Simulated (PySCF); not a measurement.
# GeH3SCl (SMILES [SH][GeH2][Cl]): a chain of runs, part 2 of 2

PySCF 2.14.0. Earlier steps stand in the parts before.

### 6 The energy at CCSD(T)/pc-1 (run 5)

File run.py:

```python
# [SH][GeH2][Cl]
from pyscf import gto, scf, cc

molecule = gto.M(
    atom=[
    ('S', (-1.527848, -1.470400, -0.130676)),
    ('Ge', (0.334674, -0.011187, 0.212096)),
    ('Cl', (-0.575925, 2.116541, 0.296994)),
    ('H', (-0.760859, -2.714018, 0.116633)),
    ('H', (1.402390, -0.056541, -1.047487)),
    ('H', (1.085879, -0.316530, 1.651252)),
],
    spin=0,
    max_memory=1860,
    basis='pc-1',
    verbose=4,
)

calc0 = scf.RHF(molecule)
calc0.kernel()

mycc = cc.CCSD(calc0)
mycc.kernel()
e_t = mycc.ccsd_t()
energy = mycc.e_tot + e_t
print(f'total energy: {energy:.8f} hartree')
dip = calc0.dip_moment()
pop, q = calc0.mulliken_pop()
```

Started as:

```bash
$ OMP_NUM_THREADS=1 python run.py
```

Log:

```text
PySCF version 2.14.0

[INPUT] num. atoms = 6
[INPUT] num. electrons = 68
[INPUT] charge = 0
[INPUT] spin (= nelec alpha-beta = 2S) = 0
[INPUT] symmetry False subgroup None
[INPUT] Mole.unit = angstrom
[INPUT] Symbol           X                Y                Z      unit          X                Y                Z       unit  Magmom
[INPUT]  1 S     -1.527848000000  -1.470400000000  -0.130676000000 AA   -2.887214279964  -2.778653293560  -0.246941851054 Bohr   0.0
[INPUT]  2 Ge     0.334674000000  -0.011187000000   0.212096000000 AA    0.632442201013  -0.021140366156   0.400803352116 Bohr   0.0
[INPUT]  3 Cl    -0.575925000000   2.116541000000   0.296994000000 AA   -1.088340518290   3.999682821413   0.561237320639 Bohr   0.0
[INPUT]  4 H     -0.760859000000  -2.714018000000   0.116633000000 AA   -1.437815129410  -5.128750717140   0.220404427086 Bohr   0.0
[INPUT]  5 H      1.402390000000  -0.056541000000  -1.047487000000 AA    2.650133019829  -0.106847004809  -1.979463549042 Bohr   0.0
[INPUT]  6 H      1.085879000000  -0.316530000000   1.651252000000 AA    2.052013914417  -0.598155010209   3.120414042640 Bohr   0.0

nuclear repulsion = 321.109207345051
number of shells = 15
number of NR pGTOs = 178
number of NR cGTOs = 78
basis = pc-1
ecp = {}

******** <class 'pyscf.scf.hf.RHF'> ********
method = RHF
initial guess = minao
damping factor = 0
level_shift factor = 0
DIIS = <class 'pyscf.scf.diis.CDIIS'>
diis_start_cycle = 1
diis_space = 8
diis_damp = 0
SCF conv_tol = 1e-09
SCF conv_tol_grad = None
SCF max_cycles = 50
direct_scf = True
direct_scf_tol = 1e-13
Set gradient conv threshold to 3.16228e-05
Initial guess from minao.
init E= -2932.93945694605
  HOMO = -0.29348712230498  LUMO = -0.0154749020670844  gap/eV = 7.56510
cycle= 1 E= -2933.96082264009  delta_E= -1.02  |g|= 0.411  |ddm|= 1.85
  HOMO = -0.37872335681764  LUMO = 0.00768686512561834  gap/eV = 10.51476
cycle= 2 E= -2934.01884718566  delta_E= -0.058  |g|= 0.203  |ddm|= 0.693
  HOMO = -0.392904296117949  LUMO = 0.0440989796960403  gap/eV = 11.89146
cycle= 3 E= -2934.0320492483  delta_E= -0.0132  |g|= 0.0309  |ddm|= 0.223
  HOMO = -0.390068050995919  LUMO = 0.0519542880640058  gap/eV = 12.02804
cycle= 4 E= -2934.03273818428  delta_E= -0.000689  |g|= 0.00729  |ddm|= 0.0645
  HOMO = -0.391357498069369  LUMO = 0.0521826666186658  gap/eV = 12.06934
cycle= 5 E= -2934.03278048256  delta_E= -4.23e-05  |g|= 0.00196  |ddm|= 0.017
  HOMO = -0.391581809420132  LUMO = 0.0520910484868145  gap/eV = 12.07295
cycle= 6 E= -2934.03278465592  delta_E= -4.17e-06  |g|= 0.000584  |ddm|= 0.0061
  HOMO = -0.39162153723224  LUMO = 0.0521916987562072  gap/eV = 12.07677
cycle= 7 E= -2934.03278500096  delta_E= -3.45e-07  |g|= 0.000126  |ddm|= 0.00185
  HOMO = -0.39166274424968  LUMO = 0.0521814540296255  gap/eV = 12.07762
cycle= 8 E= -2934.03278501507  delta_E= -1.41e-08  |g|= 3.52e-05  |ddm|= 0.000374
  HOMO = -0.391655222149411  LUMO = 0.0521857759453876  gap/eV = 12.07753
cycle= 9 E= -2934.03278501613  delta_E= -1.06e-09  |g|= 8.52e-06  |ddm|= 9.82e-05
  HOMO = -0.391658275332369  LUMO = 0.0521851850580402  gap/eV = 12.07760
cycle= 10 E= -2934.03278501619  delta_E= -6.82e-11  |g|= 2.63e-06  |ddm|= 2.8e-05
  HOMO = -0.391657731718961  LUMO = 0.0521853648592141  gap/eV = 12.07759
Extra cycle  E= -2934.03278501621  delta_E= -1.27e-11  |g|= 1.3e-06  |ddm|= 6.23e-06
converged SCF energy = -2934.03278501621

******** <class 'pyscf.cc.ccsd.CCSD'> ********
CC2 = 0
CCSD nocc = 34, nmo = 78
max_cycle = 50
direct = 0
conv_tol = 1e-07
conv_tol_normt = 1e-05
diis_space = 6
diis_start_cycle = 0
diis_start_energy_diff = 1e+09
Init t2, MP2 energy = -2934.43216037171  E_corr(MP2) -0.399375355499015
Init E_corr(CCSD) = -0.399375355500166
cycle = 1  E_corr(CCSD) = -0.426750795622482  dE = -0.0273754401  norm(t1,t2) = 0.0572571
cycle = 2  E_corr(CCSD) = -0.437118487979059  dE = -0.0103676924  norm(t1,t2) = 0.019727
cycle = 3  E_corr(CCSD) = -0.440351036262644  dE = -0.00323254828  norm(t1,t2) = 0.0088035
cycle = 4  E_corr(CCSD) = -0.441417419218669  dE = -0.00106638296  norm(t1,t2) = 0.00263289
cycle = 5  E_corr(CCSD) = -0.441322405820182  dE = 9.50133985e-05  norm(t1,t2) = 0.000736756
cycle = 6  E_corr(CCSD) = -0.441292647347498  dE = 2.97584727e-05  norm(t1,t2) = 0.000238072
cycle = 7  E_corr(CCSD) = -0.44129761895592  dE = -4.97160842e-06  norm(t1,t2) = 9.3995e-05
cycle = 8  E_corr(CCSD) = -0.441300545978558  dE = -2.92702264e-06  norm(t1,t2) = 2.74914e-05
cycle = 9  E_corr(CCSD) = -0.441299841390663  dE = 7.04587895e-07  norm(t1,t2) = 1.21115e-05
cycle = 10  E_corr(CCSD) = -0.441299980357962  dE = -1.389673e-07  norm(t1,t2) = 5.46415e-06
cycle = 11  E_corr(CCSD) = -0.441299953910726  dE = 2.64472366e-08  norm(t1,t2) = 1.89931e-06
CCSD converged
E(CCSD) = -2934.474084970118  E_corr = -0.4412999539107259
CCSD(T) correction = -0.0127121732029168
total energy: -2934.48679714 hartree
Dipole moment(X, Y, Z, Debye):  2.65914, -2.61155,  0.24127
 ** Mulliken pop  **
pop of  0 S 1s            2.00032
pop of  0 S 2s            2.00613
pop of  0 S 3s            0.83826
pop of  0 S 4s            1.03013
pop of  0 S 2px           2.00034
pop of  0 S 2py           2.00004
pop of  0 S 2pz           2.00106
pop of  0 S 3px           0.72262
pop of  0 S 3py           0.61192
pop of  0 S 3pz           0.96567
pop of  0 S 4px           0.67071
pop of  0 S 4py           0.42992
pop of  0 S 4pz           0.93873
pop of  0 S 3dxy          0.02854
pop of  0 S 3dyz          0.00233
pop of  0 S 3dz^2         0.00775
pop of  0 S 3dxz          0.00300
pop of  0 S 3dx2-y2       0.00458
pop of  1 Ge 1s           2.00002
pop of  1 Ge 2s           2.00169
pop of  1 Ge 3s           2.00575
pop of  1 Ge 4s           0.54334
pop of  1 Ge 5s           0.74965
pop of  1 Ge 2px          2.00002
pop of  1 Ge 2py          2.00002
pop of  1 Ge 2pz          2.00002
pop of  1 Ge 3px          1.99961
pop of  1 Ge 3py          1.99978
pop of  1 Ge 3pz          1.99962
pop of  1 Ge 4px          0.34337
pop of  1 Ge 4py          0.25148
pop of  1 Ge 4pz          0.41466
pop of  1 Ge 5px          0.33877
pop of  1 Ge 5py          0.21233
pop of  1 Ge 5pz          0.45834
pop of  1 Ge 3dxy         2.00477
pop of  1 Ge 3dyz         2.00338
pop of  1 Ge 3dz^2        2.00395
pop of  1 Ge 3dxz         2.00366
pop of  1 Ge 3dx2-y2      2.00392
pop of  1 Ge 4dxy         0.07107
pop of  1 Ge 4dyz         0.03337
pop of  1 Ge 4dz^2        0.05133
pop of  1 Ge 4dxz         0.10066
pop of  1 Ge 4dx2-y2      0.05059
pop of  2 Cl 1s           2.00033
pop of  2 Cl 2s           2.00705
pop of  2 Cl 3s           0.86618
pop of  2 Cl 4s           1.07760
pop of  2 Cl 2px          2.00408
pop of  2 Cl 2py          2.00429
pop of  2 Cl 2pz          2.00404
pop of  2 Cl 3px          1.07320
pop of  2 Cl 3py          0.89952
pop of  2 Cl 3pz          1.11316
pop of  2 Cl 4px          0.80248
pop of  2 Cl 4py          0.65697
pop of  2 Cl 4pz          0.83369
pop of  2 Cl 3dxy         0.00523
pop of  2 Cl 3dyz         0.00167
pop of  2 Cl 3dz^2        0.00280
pop of  2 Cl 3dxz         0.00035
pop of  2 Cl 3dx2-y2      0.00513
pop of  3 H 1s            0.66548
pop of  3 H 2s            0.17694
pop of  3 H 2px           0.00464
pop of  3 H 2py           0.00933
pop of  3 H 2pz           0.00355
pop of  4 H 1s            0.68881
pop of  4 H 2s            0.23953
pop of  4 H 2px           0.00330
pop of  4 H 2py           0.00031
pop of  4 H 2pz           0.00449
pop of  5 H 1s            0.68922
pop of  5 H 2s            0.24136
pop of  5 H 2px           0.00184
pop of  5 H 2py           0.00053
pop of  5 H 2pz           0.00571
 ** Mulliken atomic charges  **
charge of    0S =     -0.26204
charge of    1Ge =      0.35483
charge of    2Cl =     -0.35776
charge of    3H =      0.14006
charge of    4H =      0.06357
charge of    5H =      0.06134
```

Run time: 2.6 min. Hardware: 1 thread of Arm Neoverse V1, shared host; peak memory 0.57 GiB.

### 7 A single-point energy at CCSD(T)/pc-1 (run 6)

File run.py:

```python
from pyscf import gto, scf, cc

mol = gto.M(
    atom=[
    ('S', (-1.173700, -1.328000, -0.086900)),
    ('Ge', (0.432700, 0.138800, 0.275500)),
    ('Cl', (-0.360100, 2.143100, 0.341600)),
    ('H', (-1.332800, -0.975800, -1.373400)),
    ('H', (1.461900, 0.131100, -0.858600)),
    ('H', (1.014100, -0.173200, 1.655700)),
],
    max_memory=1860,
    charge=0,
    basis='pc-1',
    verbose=4,
)

mf = scf.RHF(mol)
mf.kernel()

mycc = cc.CCSD(mf)
mycc.kernel()
e_t = mycc.ccsd_t()
etot = mycc.e_tot + e_t
print(f'total energy: {etot:.8f} hartree')
dip = mf.dip_moment()
pop, q = mf.mulliken_pop()
```

Started as:

```bash
$ OMP_NUM_THREADS=1 python run.py
```

Log:

```text
PySCF version 2.14.0

[INPUT] num. atoms = 6
[INPUT] num. electrons = 68
[INPUT] charge = 0
[INPUT] spin (= nelec alpha-beta = 2S) = 0
[INPUT] symmetry False subgroup None
[INPUT] Mole.unit = angstrom
[INPUT] Symbol           X                Y                Z      unit          X                Y                Z       unit  Magmom
[INPUT]  1 S     -1.173700000000  -1.328000000000  -0.086900000000 AA   -2.217971552402  -2.509556293422  -0.164217200225 Bohr   0.0
[INPUT]  2 Ge     0.432700000000   0.138800000000   0.275500000000 AA    0.817684494099   0.262293986090   0.520619547318 Bohr   0.0
[INPUT]  3 Cl    -0.360100000000   2.143100000000   0.341600000000 AA   -0.680490377456   4.049872057555   0.645530444151 Bohr   0.0
[INPUT]  4 H     -1.332800000000  -0.975800000000  -1.373400000000 AA   -2.518626978820  -1.843994752351  -2.595349859478 Bohr   0.0
[INPUT]  5 H      1.461900000000   0.131100000000  -0.858600000000 AA    2.762590621502   0.247743094930  -1.622518850552 Bohr   0.0
[INPUT]  6 H      1.014100000000  -0.173200000000   1.655700000000 AA    1.916371262921  -0.327300564775   3.128819544442 Bohr   0.0

nuclear repulsion = 345.738260852754
number of shells = 15
number of NR pGTOs = 178
number of NR cGTOs = 78
basis = pc-1
ecp = {}

******** <class 'pyscf.scf.hf.RHF'> ********
method = RHF
initial guess = minao
damping factor = 0
level_shift factor = 0
DIIS = <class 'pyscf.scf.diis.CDIIS'>
diis_start_cycle = 1
diis_space = 8
diis_damp = 0
SCF conv_tol = 1e-09
SCF conv_tol_grad = None
SCF max_cycles = 50
direct_scf = True
direct_scf_tol = 1e-13
Set gradient conv threshold to 3.16228e-05
[... 1 set-up line as earlier in the session ...]
init E= -2933.4480494189
  HOMO = -0.316606080782893  LUMO = 0.0428973376872266  gap/eV = 9.78259
cycle= 1 E= -2934.01132691516  delta_E= -0.563  |g|= 0.373  |ddm|= 1.94
  HOMO = -0.394822636203334  LUMO = 0.0717816573166736  gap/eV = 12.69695
cycle= 2 E= -2934.0570149124  delta_E= -0.0457  |g|= 0.162  |ddm|= 0.581
  HOMO = -0.396344567402295  LUMO = 0.103180550989431  gap/eV = 13.59277
cycle= 3 E= -2934.0651496089  delta_E= -0.00813  |g|= 0.0275  |ddm|= 0.171
  HOMO = -0.394285315502588  LUMO = 0.107501585543056  gap/eV = 13.65432
cycle= 4 E= -2934.06564062946  delta_E= -0.000491  |g|= 0.00574  |ddm|= 0.0557
  HOMO = -0.394977718854808  LUMO = 0.107666377373329  gap/eV = 13.67764
cycle= 5 E= -2934.06566650167  delta_E= -2.59e-05  |g|= 0.00168  |ddm|= 0.0135
  HOMO = -0.395116936359837  LUMO = 0.107608280135302  gap/eV = 13.67985
cycle= 6 E= -2934.06566916762  delta_E= -2.67e-06  |g|= 0.000466  |ddm|= 0.00493
  HOMO = -0.395150525283832  LUMO = 0.107663978345605  gap/eV = 13.68228
cycle= 7 E= -2934.06566938326  delta_E= -2.16e-07  |g|= 9.79e-05  |ddm|= 0.00152
  HOMO = -0.395172804427848  LUMO = 0.107662329719119  gap/eV = 13.68284
cycle= 8 E= -2934.0656693924  delta_E= -9.13e-09  |g|= 2.96e-05  |ddm|= 0.0003
  HOMO = -0.395169318074564  LUMO = 0.107664411209645  gap/eV = 13.68280
cycle= 9 E= -2934.0656693933  delta_E= -9.01e-10  |g|= 7.77e-06  |ddm|= 0.000101
  HOMO = -0.395171680307102  LUMO = 0.107664019763755  gap/eV = 13.68286
Extra cycle  E= -2934.06566939336  delta_E= -6.28e-11  |g|= 3.81e-06  |ddm|= 2.02e-05
converged SCF energy = -2934.06566939336

******** <class 'pyscf.cc.ccsd.CCSD'> ********
CC2 = 0
CCSD nocc = 34, nmo = 78
max_cycle = 50
direct = 0
conv_tol = 1e-07
conv_tol_normt = 1e-05
diis_space = 6
diis_start_cycle = 0
diis_start_energy_diff = 1e+09
Init t2, MP2 energy = -2934.46418555077  E_corr(MP2) -0.398516157413183
Init E_corr(CCSD) = -0.39851615742335
cycle = 1  E_corr(CCSD) = -0.424719124815744  dE = -0.0262029674  norm(t1,t2) = 0.0509903
cycle = 2  E_corr(CCSD) = -0.43392018921471  dE = -0.0092010644  norm(t1,t2) = 0.0158796
cycle = 3  E_corr(CCSD) = -0.436491743724219  dE = -0.00257155451  norm(t1,t2) = 0.00680069
cycle = 4  E_corr(CCSD) = -0.437258826912267  dE = -0.000767083188  norm(t1,t2) = 0.00180131
cycle = 5  E_corr(CCSD) = -0.437170379384978  dE = 8.84475273e-05  norm(t1,t2) = 0.00057977
cycle = 6  E_corr(CCSD) = -0.437152379194867  dE = 1.80001901e-05  norm(t1,t2) = 0.000152091
cycle = 7  E_corr(CCSD) = -0.437156841870305  dE = -4.46267544e-06  norm(t1,t2) = 6.28662e-05
cycle = 8  E_corr(CCSD) = -0.437157759187987  dE = -9.17317683e-07  norm(t1,t2) = 1.60176e-05
cycle = 9  E_corr(CCSD) = -0.437157309812918  dE = 4.4937507e-07  norm(t1,t2) = 6.24104e-06
cycle = 10  E_corr(CCSD) = -0.437157350553805  dE = -4.07408874e-08  norm(t1,t2) = 2.51729e-06
CCSD converged
E(CCSD) = -2934.502826743913  E_corr = -0.4371573505538051
CCSD(T) correction = -0.0115427757171522
total energy: -2934.51436952 hartree
Dipole moment(X, Y, Z, Debye):  1.49586, -1.22666, -0.86317
 ** Mulliken pop  **
pop of  0 S 1s            2.00033
pop of  0 S 2s            2.00637
pop of  0 S 3s            0.82429
pop of  0 S 4s            0.99177
pop of  0 S 2px           2.00052
pop of  0 S 2py           2.00058
pop of  0 S 2pz           2.00036
pop of  0 S 3px           0.84356
pop of  0 S 3py           0.85338
pop of  0 S 3pz           0.70055
pop of  0 S 4px           0.72140
pop of  0 S 4py           0.76043
pop of  0 S 4pz           0.49053
pop of  0 S 3dxy          0.01346
pop of  0 S 3dyz          0.00949
pop of  0 S 3dz^2         0.03003
pop of  0 S 3dxz          0.00174
pop of  0 S 3dx2-y2       0.00358
pop of  1 Ge 1s           2.00002
pop of  1 Ge 2s           2.00175
pop of  1 Ge 3s           2.00769
pop of  1 Ge 4s           0.55846
pop of  1 Ge 5s           0.63772
pop of  1 Ge 2px          2.00002
pop of  1 Ge 2py          2.00002
pop of  1 Ge 2pz          2.00002
pop of  1 Ge 3px          1.99995
pop of  1 Ge 3py          2.00023
pop of  1 Ge 3pz          1.99979
pop of  1 Ge 4px          0.38223
pop of  1 Ge 4py          0.31083
pop of  1 Ge 4pz          0.45344
pop of  1 Ge 5px          0.29737
pop of  1 Ge 5py          0.17396
pop of  1 Ge 5pz          0.45111
pop of  1 Ge 3dxy         2.00378
pop of  1 Ge 3dyz         2.00263
pop of  1 Ge 3dz^2        2.00263
pop of  1 Ge 3dxz         2.00233
pop of  1 Ge 3dx2-y2      2.00332
pop of  1 Ge 4dxy         0.07785
pop of  1 Ge 4dyz         0.04440
pop of  1 Ge 4dz^2        0.05971
pop of  1 Ge 4dxz         0.08014
pop of  1 Ge 4dx2-y2      0.08739
pop of  2 Cl 1s           2.00033
pop of  2 Cl 2s           2.00722
pop of  2 Cl 3s           0.86125
pop of  2 Cl 4s           1.07028
pop of  2 Cl 2px          2.00402
pop of  2 Cl 2py          2.00420
pop of  2 Cl 2pz          2.00399
pop of  2 Cl 3px          1.08396
pop of  2 Cl 3py          0.93584
pop of  2 Cl 3pz          1.11114
pop of  2 Cl 4px          0.79222
pop of  2 Cl 4py          0.63494
pop of  2 Cl 4pz          0.82057
pop of  2 Cl 3dxy         0.00655
pop of  2 Cl 3dyz         0.00274
pop of  2 Cl 3dz^2        0.00359
pop of  2 Cl 3dxz         0.00048
pop of  2 Cl 3dx2-y2      0.00733
pop of  3 H 1s            0.72530
pop of  3 H 2s            0.10333
pop of  3 H 2px           0.00421
pop of  3 H 2py           0.00478
pop of  3 H 2pz           0.01385
pop of  4 H 1s            0.74472
pop of  4 H 2s            0.20559
pop of  4 H 2px           0.00406
pop of  4 H 2py           0.00039
pop of  4 H 2pz           0.00482
pop of  5 H 1s            0.74508
pop of  5 H 2s            0.19273
pop of  5 H 2px           0.00166
pop of  5 H 2py           0.00070
pop of  5 H 2pz           0.00697
 ** Mulliken atomic charges  **
charge of    0S =     -0.25237
charge of    1Ge =      0.36119
charge of    2Cl =     -0.35065
charge of    3H =      0.14854
charge of    4H =      0.04042
charge of    5H =      0.05286
```

Run time: 2.5 min. Hardware: 1 thread of Arm Neoverse V1, shared host; peak memory 0.57 GiB.

### 8 Results

What follows sums up all 2 parts.

```
                                                  quantity                 value
               run 1, HF-D4/MINAO: total energy at the end        -2934.07986 Eh
                         run 1, HF-D4/MINAO: dipole moment                3.01 D
                           run 1, HF-D4/MINAO: HOMO energy             -11.51 eV
                           run 1, HF-D4/MINAO: LUMO energy               0.64 eV
                         run 1, HF-D4/MINAO: HOMO–LUMO gap              12.15 eV
                     run 1, HF-D4/MINAO: dispersion energy         -41.33 kJ/mol
            run 2, HF-D4/MINAO: lowest harmonic wavenumber  34i cm⁻¹ (imaginary)
           run 2, HF-D4/MINAO: highest harmonic wavenumber             2505 cm⁻¹
                          run 4, HF-D4/MINAO: total energy        -2934.04648 Eh
                         run 4, HF-D4/MINAO: dipole moment                1.74 D
                           run 4, HF-D4/MINAO: HOMO energy             -11.88 eV
                           run 4, HF-D4/MINAO: LUMO energy               1.99 eV
                         run 4, HF-D4/MINAO: HOMO–LUMO gap              13.87 eV
                     run 4, HF-D4/MINAO: dispersion energy         -44.50 kJ/mol
                         run 5, CCSD(T)/pc-1: total energy        -2934.48680 Eh
 run 5, CCSD(T)/pc-1: dipole moment (Hartree–Fock density)                3.73 D
  run 5, CCSD(T)/pc-1: HOMO energy (Hartree–Fock orbitals)             -10.66 eV
  run 5, CCSD(T)/pc-1: LUMO energy (Hartree–Fock orbitals)               1.42 eV
run 5, CCSD(T)/pc-1: HOMO–LUMO gap (Hartree–Fock orbitals)              12.08 eV
                   run 5, CCSD(T)/pc-1: correlation energy            -454.0 mEh
                       run 5, CCSD(T)/pc-1: (T) correction            -12.71 mEh
                        run 5, CCSD(T)/pc-1: T1 diagnostic                 0.006
                         run 6, CCSD(T)/pc-1: total energy        -2934.51437 Eh
 run 6, CCSD(T)/pc-1: dipole moment (Hartree–Fock density)                2.12 D
  run 6, CCSD(T)/pc-1: HOMO energy (Hartree–Fock orbitals)             -10.75 eV
  run 6, CCSD(T)/pc-1: LUMO energy (Hartree–Fock orbitals)               2.93 eV
                                        run 3, HF-D4/MINAO   no result (crashed)
```

1 mode is imaginary (lowest 34i cm⁻¹); so small a value may be numerical noise or a very soft motion. Mulliken charges (run 2, HF-D4/MINAO) run from -0.30 on Cl3 to +0.55 on Ge2; they depend strongly on the basis. Mulliken charges (run 5, CCSD(T)/pc-1) of the mean-field density run from -0.36 on Cl3 to +0.35 on Ge2; they depend strongly on the basis. The triples (run 5, CCSD(T)/pc-1) make up 2.8 % of the correlation energy. The triples (run 6, CCSD(T)/pc-1) make up 2.6 % of the correlation energy. 1 of the 6 runs did not end normally.
